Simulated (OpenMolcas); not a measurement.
# Sm²⁺ among point charges: CASSCF levels and susceptibility

Aim: the splitting of the states of Sm²⁺ in the field of 8 point charges, its lowest levels with spin-orbit coupling and its magnetic susceptibility.

The numbers are computed with OpenMolcas 26.06 (state-averaged CASSCF, spin-orbit coupling by RASSI with atomic mean-field integrals), except any that are marked as measured or tabulated.

1 further run of the same task is left out (it didn't finish).

### Step 1. The atom as given

| Property | Result |
| --- | --- |
| Species | Sm²⁺ (samarium, Z = 62, 60 electrons) |
| Basis | ANO-RCC-VTZP [8s7p5d3f2g1h], 104 functions |
| Scalar Hamiltonian | DKH2, point nucleus |
| Inactive shells | 1s 2s 2p 3s 3p 3d 4s 4p 4d 5s 5p |
| Active space | 6 electrons in 7 orbitals (4f) |
| Some configurations of this space | 4f6 |
| Orbitals | optimised for the highest spin of each parity, averaged over all roots |

Outer shells as boxes (Hund's rule):

4f6
```
4f [↑ ][↑ ][↑ ][↑ ][↑ ][↑ ][  ]
```

The ion sits among 8 point charges of -1.5 e arranged as a hexagonal bipyramid (D6h), 2.46 Å from the ion, with the axial distance 2.558 Å. The active orbitals were held to one l.

The work runs as a chain of OpenMolcas steps in one folder; each step below is one input file. Labels, J, g values, rates, χT and fits are worked out afterwards by a script from the matrices that RASSI stores. The input lists half of the charges; inversion (Group=XYZ) makes the rest.

### Step 2. One- and two-electron integrals

The input, a.inp:

```
&GATEWAY
Coord
1

Sm 0.0 0.0 0.0
Basis=ANO-RCC-VTZP
Group=XYZ
NoMove
AngMom=0.0 0.0 0.0
AMFI
XField
4 Angstrom 0
2.460000 0.000000 0.000000 -1.500000
1.230000 2.130422 0.000000 -1.500000
1.230000 -2.130422 0.000000 -1.500000
0.000000 0.000000 2.558400 -1.500000
&SEWARD
```

On the command line:

```console
$ OMP_NUM_THREADS=1 MOLCAS_MEM=2252 MOLCAS_PROJECT=a pymolcas a.inp > a.log
```

The log of the run:

```text
Basis set label: SM.ANO-RCC...8S7P5D3F2G1H.

      Electronic valence basis set:
      ------------------
      Associated Effective Charge  62.000000 au
      Associated Actual Charge     62.000000 au
      Nuclear Model: Point charge

      Shell  nPrim  nBasis  Cartesian Spherical Contaminant
         s      25       8        X
         p      22       7        X
         d      15       5                 X
         f      11       3                 X
         g       4       2                 X
         h       2       1                 X
                  Relativistic Douglas-Kroll-Hess integrals:
                    - DKH order of Hamiltonian: 2
                    - DKH order of Properties : 0
                  Atomic mean-field integrals
```

### Step 3. Reference wave functions, septets of even parity, 7 roots

The input, a.inp:

```
&RASSCF
FileOrb=start.orb
Symmetry=1
Spin=7
nActEl=6 0 0
Inactive=15 12
Ras2=0 7
CIRoot=7 7 1
SDav=7
CIMx=300
Iter=120 100
PrWF=0.3
OrbListing=Nothing
MaxOrb=0
SupSym
0
1
21 13 14 15 16 17 18 19 29 30 31 32 33 34 35 36 37 38 39 40 41 42
>>> COPY $Project.JobIph JOB001
```

On the command line:

```console
$ OMP_NUM_THREADS=1 MOLCAS_MEM=2252 MOLCAS_PROJECT=a pymolcas a.inp > a.log
```

start.orb holds the contracted functions of the basis, ordered by shell, or the orbitals of the step before.

The log of the run (excerpt; [...] marks lines left out):

```text
[...]
      Number of active orbitals                  7
[...]
      Spin quantum number                      3.0
[...]
      Active orbitals                            0   7
[...]
      Number of CSFs                             7
      Number of root(s) required                 7
[...]
      Convergence after 13 iterations
[...]
      Natural orbitals and occupation numbers for root  1
      sym 2:  -0.000000   1.000000   1.000000   1.000000   1.000000   1.000000   1.000000
      Natural orbitals and occupation numbers for root  2
      sym 2:  -0.000000   1.000000   1.000000   1.000000   1.000000   1.000000   1.000000
      Natural orbitals and occupation numbers for root  3
      sym 2:   1.000000  -0.000000   1.000000   1.000000   1.000000   1.000000   1.000000
::    RASSCF root number  1 Total energy: -10423.00393991
::    RASSCF root number  2 Total energy: -10423.00311669
::    RASSCF root number  3 Total energy: -10422.99396498
::    RASSCF root number  4 Total energy: -10422.99396498
::    RASSCF root number  5 Total energy: -10422.99219576
::    RASSCF root number  6 Total energy: -10422.99219576
::    RASSCF root number  7 Total energy: -10422.99217818
```

### Step 4. CASSCF: quintets of even parity, 140 roots

The input, a.inp:

```
&RASSCF
FileOrb=start.orb
Symmetry=1
Spin=5
nActEl=6 0 0
Inactive=15 12
Ras2=0 7
CIRoot=140 140 1
SDav=140
CIMx=300
Iter=120 100
PrWF=0.3
OrbListing=Nothing
MaxOrb=0
CIOnly
SupSym
0
1
21 13 14 15 16 17 18 19 29 30 31 32 33 34 35 36 37 38 39 40 41 42
>>> COPY $Project.JobIph JOB002
```

The log of the run (excerpt; [...] marks lines left out):

```text
[...]
      Number of active orbitals                  7
[...]
      Spin quantum number                      2.0
[...]
      Active orbitals                            0   7
[...]
      Number of CSFs                           140
      Number of root(s) required               140
[...]
      Natural orbitals and occupation numbers for root  1
      sym 2:   0.703349   0.858100   0.882273   0.929110   0.886031   0.957673   0.783464
      Natural orbitals and occupation numbers for root  2
      sym 2:   0.703349   0.957375   0.882572   0.929526   0.885742   0.857982   0.783454
      Natural orbitals and occupation numbers for root  3
      sym 2:   0.923562   0.884638   0.921051   0.727285   0.804480   0.923419   0.815565
::    RASSCF root number  1 Total energy: -10422.89957436
::    RASSCF root number  2 Total energy: -10422.89957436
::    RASSCF root number  3 Total energy: -10422.89725845
[...]
::    RASSCF root number 27 Total energy: -10422.87680241
::    RASSCF root number 28 Total energy: -10422.87680241
::    RASSCF root number 29 Total energy: -10422.87658159
::    RASSCF root number 30 Total energy: -10422.87654318
```

CIOnly: the orbitals of an earlier block are kept, and only the CI is solved.

### Step 5. Reference wave functions, triplets of even parity, 162 roots

The input, a.inp:

```
&RASSCF
FileOrb=start.orb
Symmetry=1
Spin=3
nActEl=6 0 0
Inactive=15 12
Ras2=0 7
CIRoot=162 162 1
SDav=588
CIMx=300
Iter=120 100
PrWF=0.3
OrbListing=Nothing
MaxOrb=0
CIOnly
SupSym
0
1
21 13 14 15 16 17 18 19 29 30 31 32 33 34 35 36 37 38 39 40 41 42
>>> COPY $Project.JobIph JOB003
```

On the command line:

```console
$ OMP_NUM_THREADS=1 MOLCAS_MEM=2252 MOLCAS_PROJECT=a pymolcas a.inp > a.log
```

The log of the run (excerpt; [...] marks lines left out):

```text
[...]
      Number of active orbitals                  7
[...]
      Spin quantum number                      1.0
[...]
      Active orbitals                            0   7
[...]
      Number of CSFs                           588
      Number of root(s) required               162
[...]
      Natural orbitals and occupation numbers for root  1
      sym 2:   0.709503   0.901211   0.838676   0.913464   0.877491   0.900297   0.859358
      Natural orbitals and occupation numbers for root  2
      sym 2:   0.709231   0.902618   0.878602   0.913236   0.842562   0.899118   0.854633
      Natural orbitals and occupation numbers for root  3
      sym 2:   0.749349   0.880306   0.890317   0.865723   0.890317   0.880306   0.843681
::    RASSCF root number  1 Total energy: -10422.81521276
::    RASSCF root number  2 Total energy: -10422.81521276
::    RASSCF root number  3 Total energy: -10422.81511157
[...]
::    RASSCF root number 27 Total energy: -10422.80669039
::    RASSCF root number 28 Total energy: -10422.80669039
::    RASSCF root number 29 Total energy: -10422.80629475
::    RASSCF root number 30 Total energy: -10422.80617857
```

CIOnly: the orbitals of an earlier block are kept, and only the CI is solved.

### Step 6. Reference wave functions, singlets of even parity, 162 roots

The input, a.inp:

```
&RASSCF
FileOrb=start.orb
Symmetry=1
Spin=1
nActEl=6 0 0
Inactive=15 12
Ras2=0 7
CIRoot=162 162 1
SDav=490
CIMx=300
Iter=120 100
PrWF=0.3
OrbListing=Nothing
MaxOrb=0
CIOnly
SupSym
0
1
21 13 14 15 16 17 18 19 29 30 31 32 33 34 35 36 37 38 39 40 41 42
>>> COPY $Project.JobIph JOB004
```

On the command line:

```console
$ OMP_NUM_THREADS=1 MOLCAS_MEM=2252 MOLCAS_PROJECT=a pymolcas a.inp > a.log
```

The log of the run (excerpt; [...] marks lines left out):

```text
[...]
      Number of active orbitals                  7
[...]
      Spin quantum number                      0.0
[...]
      Active orbitals                            0   7
[...]
      Number of CSFs                           490
      Number of root(s) required               162
[...]
      Natural orbitals and occupation numbers for root  1
      sym 2:   0.431929   1.098440   0.759201   1.092661   0.759199   1.098441   0.760129
      Natural orbitals and occupation numbers for root  2
      sym 2:   0.358646   1.038776   0.584985   1.157764   0.978015   1.013931   0.867882
      Natural orbitals and occupation numbers for root  3
      sym 2:   0.320755   1.113397   0.721474   1.115681   0.997403   0.981393   0.749898
::    RASSCF root number  1 Total energy: -10422.77745970
::    RASSCF root number  2 Total energy: -10422.77734902
::    RASSCF root number  3 Total energy: -10422.77734902
[...]
::    RASSCF root number 27 Total energy: -10422.76896221
::    RASSCF root number 28 Total energy: -10422.76889994
::    RASSCF root number 29 Total energy: -10422.76887915
::    RASSCF root number 30 Total energy: -10422.76887915
```

CIOnly: the orbitals of an earlier block are kept, and only the CI is solved.

### Step 7. RASSI: spin-orbit coupling between the states

The input, a.inp:

```
&RASSI
NrOfJobIphs=3 7 86 71
1 2 3 4 5 6 7
1 2 3 4 5 6 7 8 9 10 11 12 13 14 15 16 17 18 19 20 21 22 23 24 25 26 27
28 29 30 31 32 33 34 35 36 37 38 39 40 41 42 43 44 45 46 47 48 49 50 51
52 53 54 55 56 57 58 59 60 61 62 63 64 65 66 67 68 69 70 71 72 73 74 75
76 77 78 79 80 81 82 83 84 85 86
1 2 3 4 5 6 7 8 9 10 11 12 13 14 15 16 17 18 19 20 21 22 23 24 25 26 27
28 29 30 31 32 33 34 35 36 37 38 39 40 41 42 43 44 45 46 47 48 49 50 51
52 53 54 55 56 57 58 59 60 61 62 63 64 65 66 67 68 69 70 71
IphNames
JOB001
JOB002
JOB003
EJob
SpinOrbit
DIPRint=1.0
SOCoupling=1000.0
Subsets=2
Property=9
'ANGMOM' 1 'ANGMOM' 2 'ANGMOM' 3 'MLTPL  1' 1 'MLTPL  1' 2 'MLTPL  1' 3
'AMFI' 1 'AMFI' 2 'AMFI' 3
SOProperty=3
'ANGMOM' 1 'ANGMOM' 2 'ANGMOM' 3
```

The log of the run (excerpt; [...] marks lines left out):

```text
SPIN-FREE ENERGIES:
  (Shifted by EMIN (a.u.) =     -10423.0039399143)
 SF State       Relative EMIN(au)   Rel lowest level(eV)    D:o, cm**(-1)      L_eff
     1             0.0000000000        0.0000000000              0.0000         3.0
     2             0.0008232242        0.0224010712            180.6768         3.0
     3             0.0099749360        0.2714318359           2189.2454         3.0
     4             0.0099749376        0.2714318805           2189.2458         3.0
     5             0.0117441531        0.3195746861           2577.5437         3.0
     6             0.0117441552        0.3195747424           2577.5441         3.0
     7             0.0117617383        0.3200532041           2581.4032         3.0
     8             0.1043655536        2.8399313893          22905.5914         2.0
     9             0.1043655536        2.8399313893          22905.5914         2.0
    10             0.1066814673        2.9029506125          23413.8757         2.0
[...]
Eigenvalues of complex Hamiltonian:
   -----------------------------------
  (Shifted by EMIN (a.u.) =     -10423.0039399143)
 SO State       Relative EMIN(au)   Rel lowest level(eV)    D:o, cm**(-1)     J-value
     1            -0.0110403741        0.0000000000              0.0000         1.4
     2            -0.0109945807        0.0012461011             10.0505         1.5
     3            -0.0083203929        0.0740144585            596.9669         2.2
     4            -0.0083203927        0.0740144627            596.9669         2.2
     5            -0.0055880877        0.1483642689           1196.6385         2.5
     6            -0.0055880872        0.1483642841           1196.6387         2.5
     7            -0.0031503502        0.2146984872           1731.6601         2.7
     8            -0.0024133639        0.2347529045           1893.4099         2.6
     9            -0.0013004201        0.2650376492           2137.6728         1.4
    10            -0.0009943016        0.2733675566           2204.8580         1.2
    11            -0.0009943014        0.2733675645           2204.8581         1.2
[...]
```

These steps took 95 s in all on 1 thread, shared host.

States without spin-orbit coupling:

```csv
state,degeneracy,E (cm-1),free-ion L (%)
septet,1,0,F (100)
septet,1,181,F (100)
septet,2,2189,F (100)
septet,2,2578,F (100)
septet,1,2581,F (100)
quintet,2,22906,D (99)
quintet,2,23414,D (99)
quintet,1,23725,D (99)
quintet,2,25968,L (99)
quintet,1,25986,L (99)
quintet,1,25997,L (99)
quintet,2,26103,L (98)
quintet,1,26263,L (98)
quintet,2,26298,L (98)
quintet,1,26368,L (98)
quintet,2,26523,L (98)
quintet,2,26666,L (98)
quintet,1,26716,L (97)
quintet,2,26746,G (99)
quintet,2,27095,L (98)
quintet,1,27416,G (97)
quintet,1,27497,G (97)
quintet,2,27903,G (96)
quintet,1,27952,G (96)
```

With spin-orbit coupling:

```csv
E (cm-1),Degeneracy,2S+1,J,abs mJ (%),g
0.0,1,7,1.44,0 (100),
10.1,1,7,1.49,0 (100),
597.0,2,7,2.34,1 (100),0.00 0.00 1.76
1197,2,7,3.12,2 (100),0.00 0.00 2.23
1732,1,7,3.88,3 (100),
1893,1,7,3.83,3 (100),
2138,1,7,1.39,0 (100),
2205,2,7,1.48,1 (100),0.00 0.00 5.41
2432,2,7,4.58,4 (99),0.00 0.00 10.08
2847,1,7,2.80,0 (100),
2858,2,7,2.78,1 (99),0.00 0.00 3.72
2883,2,7,2.54,2 (100),0.00 0.00 7.04
3047,2,7,5.28,5 (99),0.00 0.00 13.90
3620,1,7,3.58,3 (100),
3631,1,7,3.61,3 (100),
3660,1,7,5.99,6 (99),
3661,1,7,6.00,6 (100),
3779,2,7,3.77,2 (100),0.00 0.00 7.09
3826,2,7,3.88,1 (100),0.00 0.00 3.60
3838,1,7,3.93,0 (100),
4470,2,7,4.67,4 (100),0.00 0.00 12.77
4680,1,7,4.79,3 (100),
4686,1,7,4.80,3 (100),
4844,2,7,4.88,2 (100),0.00 0.00 6.99
```

The table of states holds 24 of 108 computed; the rest, higher up, is left out. Principal g values are given for doublets only; a zero marks a field direction without first-order Zeeman splitting.

Powder χT (cm³ K/mol): 0.30 at 2 K, 0.67 at 5 K, 0.94 at 10 K, 1.08 at 20 K, 1.20 at 50 K, 1.35 at 100 K, 1.49 at 150 K, 1.62 at 200 K, 1.74 at 250 K, 1.85 at 300 K.

Orbitals of the lowest block (energies include the constant potential of the surroundings):

```csv
shell,space,energy (hartree),mean occupation,⟨r²⟩ (bohr²)
1s,inactive,-1725.4896,2.000,0.000671
2s,inactive,-284.5935,2.000,0.0110
2p,inactive,-253.9368,6.000,0.00886
3s,inactive,-62.5050,2.000,0.0737
3p,inactive,-52.6572,6.000,0.0737
3d,inactive,-39.0794,10.000,0.0625
4s,inactive,-11.5368,2.000,0.379
4p,inactive,-8.1929,6.000,0.428
4d,inactive,-3.3344,10.000,0.527
4f,RAS2,,6.000,1.12
5s,inactive,0.1256,2.000,2.34
5p,inactive,1.0184,6.000,3.16
```

### Step 8. Outcome

| quantity | value |
| --- | --- |
| method | CASSCF |
| spin-free ground state | septet, 1-fold in its orbital part |
| first state of the same spin within the active space | septet at 181 cm⁻¹ |
| lowest level | 1-fold |
| next level | 10.1 cm⁻¹ |
| χT at 300 K | 1.85 cm³ K/mol |
| effective moment at 300 K | 3.85 μB |

What this shows: The spin-free ground state (septet) comes to 100 % from free-ion F terms and keeps the highest spin of the shell. The quintets, triplets, singlets rest on orbitals optimised for another spin in at least one step, which raises them against the optimised states. Not all states of the active space went into the spin-orbit step. High states of lower spin are left out of the spin-orbit mixing, and CASSCF puts spin-flip levels too high. Point charges carry no covalency, so the field is a model and not that of real ligands.
